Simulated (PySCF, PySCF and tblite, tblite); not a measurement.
**C8H13Cl: conformers and averaged spectra**

Aim: find the conformers of C8H13Cl (`CC[C@@]1(Cl)CC=C[C@H]1C`), weigh them, and average their properties.

Computed with tblite 0.8.0 (tight binding) and PySCF 2.14.0 (DFT, with response routines of our own); each step states its level. Atoms count from 0 throughout.

### Step 1. The molecule as given

22 atoms, charge 0, multiplicity 1; geometry from: MMFF94s geometry.

Bonds of the start (Å): C0–C1 1.53, C0–H10 1.10, C0–H11 1.09, C0–H9 1.10, C1–C2 1.53, C1–H12 1.08, C1–H13 1.11, C2–C4 1.55, C2–C7 1.56, C2–Cl3 1.82, C4–C5 1.50, C4–H14 1.10, C4–H15 1.09, C5–C6 1.33, C5–H16 1.08, C6–C7 1.51, C6–H17 1.09, C7–C8 1.54, C7–H18 1.10, C8–H19 1.09, C8–H20 1.09, C8–H21 1.09.

### Step 2. GFN2-xTB relaxation, conformer 1

Job settings and geometry (Å):

```
{"job": {"xc": "GFN2-xTB", "basis": "xTB", "kind": "relax"}, "charge": 0, "multiplicity": 1}
C      2.703800     0.261500     0.162400
C      1.391100    -0.521400     0.285000
C      0.135100     0.322500     0.483300
Cl     0.299000     1.297400     2.015000
C     -0.116800     1.314100    -0.676600
C     -1.611300     1.452900    -0.717400
C     -2.204200     0.480400    -0.027400
C     -1.201600    -0.476100     0.581800
C     -1.239600    -1.804600    -0.188400
H      2.923800     0.822900     1.077800
H      2.651400     0.964300    -0.676800
H      3.524800    -0.425500    -0.018000
H      1.296100    -1.134100    -0.601800
H      1.499300    -1.228700     1.129600
H      0.368600     2.291700    -0.522800
H      0.221500     0.912400    -1.632200
H     -2.123100     2.240900    -1.246900
H     -3.277500     0.359700     0.079200
H     -1.471600    -0.680000     1.628700
H     -2.241500    -2.242400    -0.145500
H     -0.984400    -1.664300    -1.240800
H     -0.553200    -2.524400     0.250800
```

Command:

```
> OMP_NUM_THREADS=1 python ens_run.py task.json out
```

This one command runs the whole study; its stages follow in the order run.

What it wrote:

```text
step      E/eV     max force
  0    -770.20326    0.909
  1    -770.23216    0.612
  2    -770.24318    0.327
  3    -770.25228    0.217
  4    -770.25990    0.171
  5    -770.26299    0.130
  6    -770.26595    0.131
  7    -770.26780    0.137
  8    -770.26974    0.093
  9    -770.27105    0.072
 10    -770.27196    0.060
 11    -770.27261    0.064
 12    -770.27319    0.067
 13    -770.27373    0.049
 14    -770.27426    0.050
 15    -770.27475    0.054
 16    -770.27516    0.041
 17    -770.27542    0.031
 18    -770.27542    0.031
 19    -770.27551    0.030
 20    -770.27568    0.025
 21    -770.27575    0.031
 22    -770.27590    0.032
 23    -770.27603    0.022
 24    -770.27612    0.024
 25    -770.27623    0.026
 26    -770.27637    0.029
 27    -770.27651    0.034
 28    -770.27664    0.027
 29    -770.27676    0.026
 30    -770.27688    0.032
 31    -770.27700    0.024
 32    -770.27709    0.021
 33    -770.27716    0.022
 34    -770.27724    0.027
 35    -770.27732    0.027
 36    -770.27740    0.018
 37    -770.27745    0.014
 38    -770.27749    0.014
 39    -770.27752    0.014
 40    -770.27755    0.010
 41    -770.27757    0.010
 42    -770.27759    0.009
 43    -770.27761    0.011
 44    -770.27763    0.012
 45    -770.27765    0.010
 46    -770.27767    0.011
 47    -770.27769    0.010
 48    -770.27770    0.010
 49    -770.27772    0.009
 50    -770.27774    0.010
 51    -770.27776    0.010
 52    -770.27777    0.009
 53    -770.27779    0.009
 54    -770.27781    0.009
 55    -770.27782    0.010
 56    -770.27784    0.009
 57    -770.27785    0.009
 58    -770.27786    0.007
 59    -770.27786    0.005
 60    -770.27787    0.005
 61    -770.27788    0.005
 62    -770.27788    0.007
 63    -770.27789    0.007
 64    -770.27789    0.007
 65    -770.27790    0.006
 66    -770.27790    0.006
 67    -770.27791    0.006
 68    -770.27792    0.006
 69    -770.27793    0.005
 70    -770.27793    0.005
 71    -770.27794    0.006
 72    -770.27795    0.008
 73    -770.27796    0.007
 74    -770.27796    0.007
 75    -770.27797    0.007
 76    -770.27797    0.006
 77    -770.27798    0.006
 78    -770.27798    0.004
 79    -770.27799    0.004
 80    -770.27799    0.005
 81    -770.27799    0.005
 82    -770.27800    0.005
 83    -770.27800    0.004
 84    -770.27800    0.004
 85    -770.27801    0.004
```

Relaxing gained 0.075 eV and moved the atoms by 0.06 Å on average (rms).

GFN2-xTB relaxation, conformer 2:

Job settings and geometry (Å):

```
{"job": {"xc": "GFN2-xTB", "basis": "xTB", "kind": "relax"}, "charge": 0, "multiplicity": 1}
C      2.486600    -0.667700    -0.029600
C      1.391900     0.120200    -0.779600
C      0.269900     0.663900     0.113400
Cl     0.993700     1.777800     1.363600
C     -0.740300     1.510600    -0.710500
C     -2.015300     1.391400     0.063400
C     -1.957200     0.370300     0.921100
C     -0.640000    -0.370500     0.836300
C     -0.878400    -1.689400     0.082000
H      3.074100    -0.012900     0.616100
H      3.157800    -1.128500    -0.751300
H      2.055900    -1.463000     0.595100
H      1.875100     0.946500    -1.292900
H      0.981600    -0.530800    -1.553600
H     -0.429000     2.565000    -0.817800
H     -0.897900     1.101600    -1.709500
H     -2.860200     2.049400    -0.062500
H     -2.764700     0.070500     1.586000
H     -0.268300    -0.599800     1.841200
H     -1.235100    -1.513400    -0.935000
H      0.026000    -2.278600     0.026700
H     -1.636500    -2.293400     0.596400
```

What it wrote:

```text
step      E/eV     max force
  0    -770.17212    1.028
  1    -770.20635    0.748
  2    -770.22257    0.382
  3    -770.23242    0.273
  4    -770.24094    0.157
  5    -770.24422    0.137
  6    -770.24691    0.142
  7    -770.24871    0.141
  8    -770.25052    0.093
  9    -770.25169    0.078
 10    -770.25248    0.069
 11    -770.25308    0.061
 12    -770.25367    0.061
 13    -770.25426    0.053
 14    -770.25487    0.062
 15    -770.25555    0.067
 16    -770.25627    0.062
 17    -770.25686    0.055
 18    -770.25725    0.041
 19    -770.25754    0.041
 20    -770.25785    0.042
 21    -770.25817    0.045
 22    -770.25844    0.031
 23    -770.25844    0.031
 24    -770.25855    0.030
 25    -770.25878    0.031
 26    -770.25885    0.032
 27    -770.25900    0.023
 28    -770.25911    0.029
 29    -770.25924    0.028
 30    -770.25935    0.029
 31    -770.25944    0.019
 32    -770.25951    0.018
 33    -770.25957    0.021
 34    -770.25963    0.023
 35    -770.25969    0.015
 36    -770.25974    0.014
 37    -770.25979    0.021
 38    -770.25985    0.028
 39    -770.25992    0.027
 40    -770.26000    0.019
 41    -770.26009    0.022
 42    -770.26017    0.030
 43    -770.26026    0.032
 44    -770.26035    0.025
 45    -770.26043    0.025
 46    -770.26051    0.024
 47    -770.26057    0.018
 48    -770.26061    0.012
 49    -770.26063    0.008
 50    -770.26064    0.011
 51    -770.26066    0.010
 52    -770.26067    0.009
 53    -770.26069    0.010
 54    -770.26071    0.011
 55    -770.26074    0.018
 56    -770.26077    0.021
 57    -770.26082    0.017
 58    -770.26087    0.018
 59    -770.26090    0.013
 60    -770.26093    0.011
 61    -770.26094    0.009
 62    -770.26096    0.008
 63    -770.26098    0.009
 64    -770.26099    0.007
 65    -770.26099    0.006
 66    -770.26100    0.006
 67    -770.26101    0.007
 68    -770.26102    0.006
 69    -770.26102    0.007
 70    -770.26103    0.007
 71    -770.26103    0.007
 72    -770.26104    0.006
 73    -770.26105    0.007
 74    -770.26105    0.007
 75    -770.26106    0.006
 76    -770.26107    0.005
 77    -770.26107    0.005
 78    -770.26108    0.006
 79    -770.26108    0.005
 80    -770.26108    0.004
 81    -770.26109    0.004
 82    -770.26109    0.005
 83    -770.26110    0.006
 84    -770.26110    0.006
 85    -770.26111    0.004
```

Gain 0.089 eV; displacement 0.07 Å root mean square.

### Step 3. GFN2-xTB relaxation, conformer 3

Job settings and geometry (Å):

```
{"job": {"xc": "GFN2-xTB", "basis": "xTB", "kind": "relax"}, "charge": 0, "multiplicity": 1}
C     -2.552900    -0.459800     0.362900
C     -1.055800    -0.636400     0.486100
C     -0.175600    -0.052200    -0.647500
Cl    -0.648900    -0.823300    -2.212100
C     -0.336200     1.487700    -0.752300
C      0.788500     1.994300     0.085600
C      1.720100     1.053200     0.281400
C      1.357200    -0.222700    -0.415500
C      1.783200    -1.475300     0.349500
H     -2.955600    -0.914000    -0.546000
H     -2.853800     0.594800     0.375300
H     -3.067800    -0.943700     1.210300
H     -0.748500    -0.203800     1.465000
H     -0.862300    -1.720500     0.571300
H     -0.205100     1.866600    -1.781700
H     -1.294900     1.860800    -0.375300
H      0.863100     3.015400     0.453100
H      2.645900     1.195200     0.821400
H      1.885500    -0.225200    -1.374200
H      2.876600    -1.530900     0.403100
H      1.409200    -1.463900     1.384900
H      1.417700    -2.376800    -0.146100
```

What it wrote:

```text
step      E/eV     max force
  0    -770.11821    1.238
  1    -770.16290    0.949
  2    -770.17864    0.345
  3    -770.19067    0.261
  4    -770.20820    0.228
  5    -770.21252    0.181
  6    -770.21731    0.125
  7    -770.21912    0.112
  8    -770.22062    0.074
  9    -770.22141    0.073
 10    -770.22218    0.067
 11    -770.22289    0.078
 12    -770.22355    0.081
 13    -770.22409    0.056
 14    -770.22453    0.045
 15    -770.22492    0.048
 16    -770.22525    0.043
 17    -770.22549    0.034
 18    -770.22549    0.034
 19    -770.22559    0.024
 20    -770.22578    0.026
 21    -770.22583    0.030
 22    -770.22592    0.034
 23    -770.22606    0.024
 24    -770.22614    0.029
 25    -770.22627    0.024
 26    -770.22637    0.028
 27    -770.22648    0.021
 28    -770.22658    0.030
 29    -770.22669    0.029
 30    -770.22680    0.025
 31    -770.22690    0.021
 32    -770.22699    0.024
 33    -770.22707    0.029
 34    -770.22715    0.025
 35    -770.22722    0.021
 36    -770.22727    0.021
 37    -770.22732    0.016
 38    -770.22735    0.010
 39    -770.22737    0.011
 40    -770.22739    0.013
 41    -770.22741    0.014
 42    -770.22743    0.011
 43    -770.22746    0.012
 44    -770.22748    0.012
 45    -770.22751    0.012
 46    -770.22753    0.012
 47    -770.22754    0.009
 48    -770.22756    0.009
 49    -770.22757    0.008
 50    -770.22758    0.010
 51    -770.22760    0.008
 52    -770.22761    0.007
 53    -770.22762    0.005
 54    -770.22762    0.006
 55    -770.22763    0.007
 56    -770.22764    0.007
 57    -770.22765    0.007
 58    -770.22766    0.007
 59    -770.22767    0.007
 60    -770.22768    0.007
 61    -770.22769    0.008
 62    -770.22770    0.008
 63    -770.22772    0.010
 64    -770.22773    0.011
 65    -770.22775    0.011
 66    -770.22777    0.009
 67    -770.22779    0.012
 68    -770.22781    0.010
 69    -770.22782    0.010
 70    -770.22784    0.009
 71    -770.22785    0.007
 72    -770.22786    0.007
 73    -770.22787    0.006
 74    -770.22787    0.006
 75    -770.22788    0.005
 76    -770.22788    0.005
 77    -770.22789    0.005
 78    -770.22789    0.005
 79    -770.22789    0.005
 80    -770.22790    0.005
 81    -770.22790    0.005
 82    -770.22791    0.007
 83    -770.22792    0.007
 84    -770.22792    0.006
 85    -770.22793    0.004
 86    -770.22793    0.004
 87    -770.22794    0.005
 88    -770.22794    0.006
 89    -770.22794    0.004
 90    -770.22795    0.005
 91    -770.22795    0.003
```

Gain 0.110 eV; displacement 0.06 Å root mean square.

**GFN2-xTB relaxation, conformer 4**

Job settings and geometry (Å):

```
{"job": {"xc": "GFN2-xTB", "basis": "xTB", "kind": "relax"}, "charge": 0, "multiplicity": 1}
C     -1.905800    -0.761600     0.172100
C     -0.963000    -0.710700    -1.024900
C      0.245300     0.269900    -0.926800
Cl     1.047200     0.245200    -2.554200
C     -0.226600     1.715000    -0.607500
C      0.003400     1.823900     0.860900
C      0.830800     0.867600     1.300700
C      1.301600    -0.008100     0.179400
C      1.504700    -1.475300     0.560900
H     -2.684500    -1.523500     0.003400
H     -2.437900     0.192100     0.304800
H     -1.413200    -1.014100     1.109400
H     -0.589600    -1.729900    -1.184500
H     -1.559200    -0.463500    -1.899700
H      0.372000     2.488100    -1.122000
H     -1.278900     1.885100    -0.857700
H     -0.411000     2.611500     1.482500
H      1.175100     0.766900     2.325500
H      2.276100     0.380800    -0.126400
H      2.322500    -1.559900     1.290400
H      0.613000    -1.911800     1.027800
H      1.767600    -2.068200    -0.315000
```

What it wrote:

```text
step      E/eV     max force
  0    -770.11495    1.219
  1    -770.15319    0.892
  2    -770.16795    0.310
  3    -770.17958    0.278
  4    -770.19860    0.214
  5    -770.20376    0.168
  6    -770.20739    0.122
  7    -770.20882    0.090
  8    -770.20974    0.063
  9    -770.21018    0.046
 10    -770.21061    0.043
 11    -770.21101    0.045
 12    -770.21142    0.045
 13    -770.21181    0.047
 14    -770.21227    0.051
 15    -770.21284    0.065
 16    -770.21343    0.062
 17    -770.21390    0.053
 18    -770.21423    0.046
 19    -770.21450    0.040
 20    -770.21450    0.040
 21    -770.21463    0.025
 22    -770.21483    0.038
 23    -770.21492    0.042
 24    -770.21503    0.039
 25    -770.21516    0.024
 26    -770.21524    0.024
 27    -770.21534    0.022
 28    -770.21541    0.020
 29    -770.21547    0.019
 30    -770.21554    0.023
 31    -770.21560    0.024
 32    -770.21567    0.026
 33    -770.21574    0.023
 34    -770.21583    0.024
 35    -770.21594    0.026
 36    -770.21604    0.025
 37    -770.21612    0.028
 38    -770.21620    0.025
 39    -770.21630    0.025
 40    -770.21642    0.027
 41    -770.21650    0.021
 42    -770.21655    0.014
 43    -770.21659    0.014
 44    -770.21663    0.016
 45    -770.21669    0.021
 46    -770.21675    0.019
 47    -770.21680    0.013
 48    -770.21683    0.013
 49    -770.21686    0.010
 50    -770.21689    0.011
 51    -770.21691    0.010
 52    -770.21694    0.011
 53    -770.21696    0.013
 54    -770.21698    0.012
 55    -770.21701    0.009
 56    -770.21703    0.009
 57    -770.21704    0.011
 58    -770.21706    0.010
 59    -770.21707    0.009
 60    -770.21709    0.010
 61    -770.21710    0.011
 62    -770.21712    0.008
 63    -770.21713    0.005
 64    -770.21714    0.005
 65    -770.21714    0.004
 66    -770.21714    0.006
 67    -770.21715    0.004
 68    -770.21715    0.003
```

Gain 0.102 eV; displacement 0.06 Å root mean square.

### Step 4. Shieldings, conformer 1: WP04/pcSseg-1 in acetonitrile

Job settings and geometry (Å):

```
{"job": {"xc": "WP04", "basis": "pcSseg-1", "solvent": "acetonitrile", "kind": "nmr", "pop": true}, "charge": 0, "multiplicity": 1}
C      2.671357     0.275202     0.167941
C      1.391673    -0.547612     0.279243
C      0.138906     0.302394     0.443958
Cl     0.313068     1.250788     1.974088
C     -0.110515     1.313411    -0.685258
C     -1.604107     1.442179    -0.707697
C     -2.189549     0.489498    -0.004082
C     -1.193602    -0.475918     0.579347
C     -1.244277    -1.795465    -0.195924
H      2.798858     0.902888     1.045656
H      2.649521     0.911710    -0.713136
H      3.529929    -0.387675     0.090866
H      1.279743    -1.152459    -0.622563
H      1.471958    -1.222381     1.134443
H      0.387672     2.265286    -0.502310
H      0.253816     0.918702    -1.638587
H     -2.092733     2.233431    -1.248753
H     -3.247558     0.349185     0.129723
H     -1.403957    -0.690059     1.630958
H     -2.245539    -2.213638    -0.120194
H     -1.023375    -1.631538    -1.247942
H     -0.541698    -2.518543     0.209372
```

What it wrote:

```text
coarse grid: 18376 points
cycle   1  E = -784.9119981608  dE =  8.499e-01  |g| = 7.799e-01  |ddm| = 4.284e+00
cycle   2  E = -784.8738519752  dE =  3.815e-02  |g| = 8.652e-01  |ddm| = 1.450e+00
cycle   3  E = -785.0628021741  dE = -1.890e-01  |g| = 7.062e-02  |ddm| = 7.813e-01
cycle   4  E = -785.0637122179  dE = -9.100e-04  |g| = 2.971e-02  |ddm| = 9.170e-02
cycle   5  E = -785.0638718457  dE = -1.596e-04  |g| = 1.392e-02  |ddm| = 3.374e-02
cycle   6  E = -785.0639174554  dE = -4.561e-05  |g| = 3.840e-03  |ddm| = 1.276e-02
cycle   7  E = -785.0639209714  dE = -3.516e-06  |g| = 5.483e-04  |ddm| = 3.624e-03
final grid: 171248 points
cycle   8  E = -785.1435184842  dE = -1.301e-04  |g| = 9.999e-03  |ddm| = 6.621e-02
cycle   9  E = -785.1435022864  dE =  1.620e-05  |g| = 1.270e-02  |ddm| = 2.096e-02
cycle  10  E = -785.1435441088  dE = -4.182e-05  |g| = 1.481e-03  |ddm| = 1.289e-02
cycle  11  E = -785.1435445718  dE = -4.630e-07  |g| = 4.383e-04  |ddm| = 1.773e-03
cycle  12  E = -785.1435446154  dE = -4.358e-08  |g| = 1.041e-04  |ddm| = 4.076e-04
cycle  13  E = -785.1435446176  dE = -2.196e-09  |g| = 3.731e-05  |ddm| = 1.285e-04
cycle  14  E = -785.1435446179  dE = -3.026e-10  |g| = 1.227e-05  |ddm| = 3.672e-05
converged SCF energy = -785.1435446179

GIAO shielding tensors (ppm)
atom      isotropic    diamagn.    paramagn.     s11        s22        s33       span
  0 C      160.751     246.695     -85.944    151.784    156.532    173.937     22.153
  1 C      137.688     247.896    -110.208    126.512    133.444    153.108     26.596
  2 C       80.194     251.295    -171.101     58.003     73.764    108.815     50.812
  3 Cl     694.188    1154.545    -460.358    383.213    625.571   1073.779    690.567
  4 C      123.340     249.996    -126.656    107.905    113.888    148.226     40.321
  5 C       40.479     255.936    -215.456    -66.582     55.103    132.917    199.499
  6 C       31.444     257.250    -225.806    -75.510     43.025    126.817    202.327
  7 C      112.482     248.050    -135.569     98.671    101.634    137.140     38.469
  8 C      154.964     249.035     -94.070    145.151    149.936    169.806     24.656
  9 H       30.404      30.548      -0.144     25.205     31.449     34.558      9.352
 10 H       30.981      30.811       0.170     26.317     30.181     36.445     10.127
 11 H       30.842      27.329       3.513     26.270     27.942     38.313     12.043
 12 H       30.113      33.804      -3.691     24.646     31.091     34.603      9.957
 13 H       30.121      32.437      -2.316     25.701     29.815     34.847      9.146
 14 H       29.245      32.036      -2.791     25.495     28.673     33.566      8.071
 15 H       29.134      32.815      -3.680     25.455     28.058     33.890      8.435
 16 H       26.225      30.797      -4.572     24.575     26.064     28.035      3.460
 17 H       26.065      31.903      -5.838     24.965     26.272     26.959      1.994
 18 H       28.985      32.867      -3.882     24.643     29.981     32.332      7.689
 19 H       30.840      28.997       1.843     26.355     28.549     37.616     11.261
 20 H       31.340      32.519      -1.179     27.501     30.329     36.189      8.689
 21 H       30.640      31.563      -0.923     25.927     29.847     36.146     10.219
```

Run time: 40 s. Hardware: 1 thread of Arm Neoverse V2, shared host; peak memory 1.2 GiB.

This run: HOMO -8.21 eV, LUMO -1.58 eV; dipole 3.14 D.

### Step 5. Single-point energy, conformer 1: PBE0/def2-SVP in acetonitrile

The job, as its differences from that of step 4:

```diff
@@ -1,2 +1,2 @@
-{"job": {"xc": "WP04", "basis": "pcSseg-1", "solvent": "acetonitrile", "kind": "nmr", "pop": true}, "charge": 0, "multiplicity": 1}
+{"job": {"xc": "PBE0", "basis": "def2-SVP", "solvent": "acetonitrile", "kind": "sp"}, "charge": 0, "multiplicity": 1}
 C      2.671357     0.275202     0.167941
```

What it wrote:

```text
coarse grid: 18376 points
cycle   1  E = -771.8281628245  dE =  1.026e+00  |g| = 4.380e-01  |ddm| = 4.880e+00
cycle   2  E = -771.8310057053  dE = -2.843e-03  |g| = 4.472e-01  |ddm| = 9.773e-01
cycle   3  E = -771.8810683843  dE = -5.006e-02  |g| = 4.500e-02  |ddm| = 4.774e-01
cycle   4  E = -771.8814016349  dE = -3.333e-04  |g| = 2.642e-02  |ddm| = 8.718e-02
cycle   5  E = -771.8815690539  dE = -1.674e-04  |g| = 5.980e-03  |ddm| = 4.037e-02
cycle   6  E = -771.8815779219  dE = -8.868e-06  |g| = 1.175e-03  |ddm| = 1.019e-02
final grid: 171248 points
cycle   7  E = -771.9756134132  dE = -6.900e-05  |g| = 9.091e-03  |ddm| = 6.305e-02
cycle   8  E = -771.9756067650  dE =  6.648e-06  |g| = 1.046e-02  |ddm| = 2.395e-02
cycle   9  E = -771.9756355344  dE = -2.877e-05  |g| = 1.143e-03  |ddm| = 1.394e-02
cycle  10  E = -771.9756358435  dE = -3.091e-07  |g| = 2.518e-04  |ddm| = 1.704e-03
cycle  11  E = -771.9756358582  dE = -1.471e-08  |g| = 6.840e-05  |ddm| = 3.501e-04
cycle  12  E = -771.9756358592  dE = -1.027e-09  |g| = 2.524e-05  |ddm| = 1.143e-04
cycle  13  E = -771.9756358594  dE = -1.514e-10  |g| = 7.220e-06  |ddm| = 3.127e-05
converged SCF energy = -771.9756358594
```

Run time: 15 s. Hardware: 1 thread of Arm Neoverse V2, shared host.

Key values: HOMO -7.07 eV, LUMO 0.63 eV; dipole 2.80 D.

(Continued in part 2 of 4.)
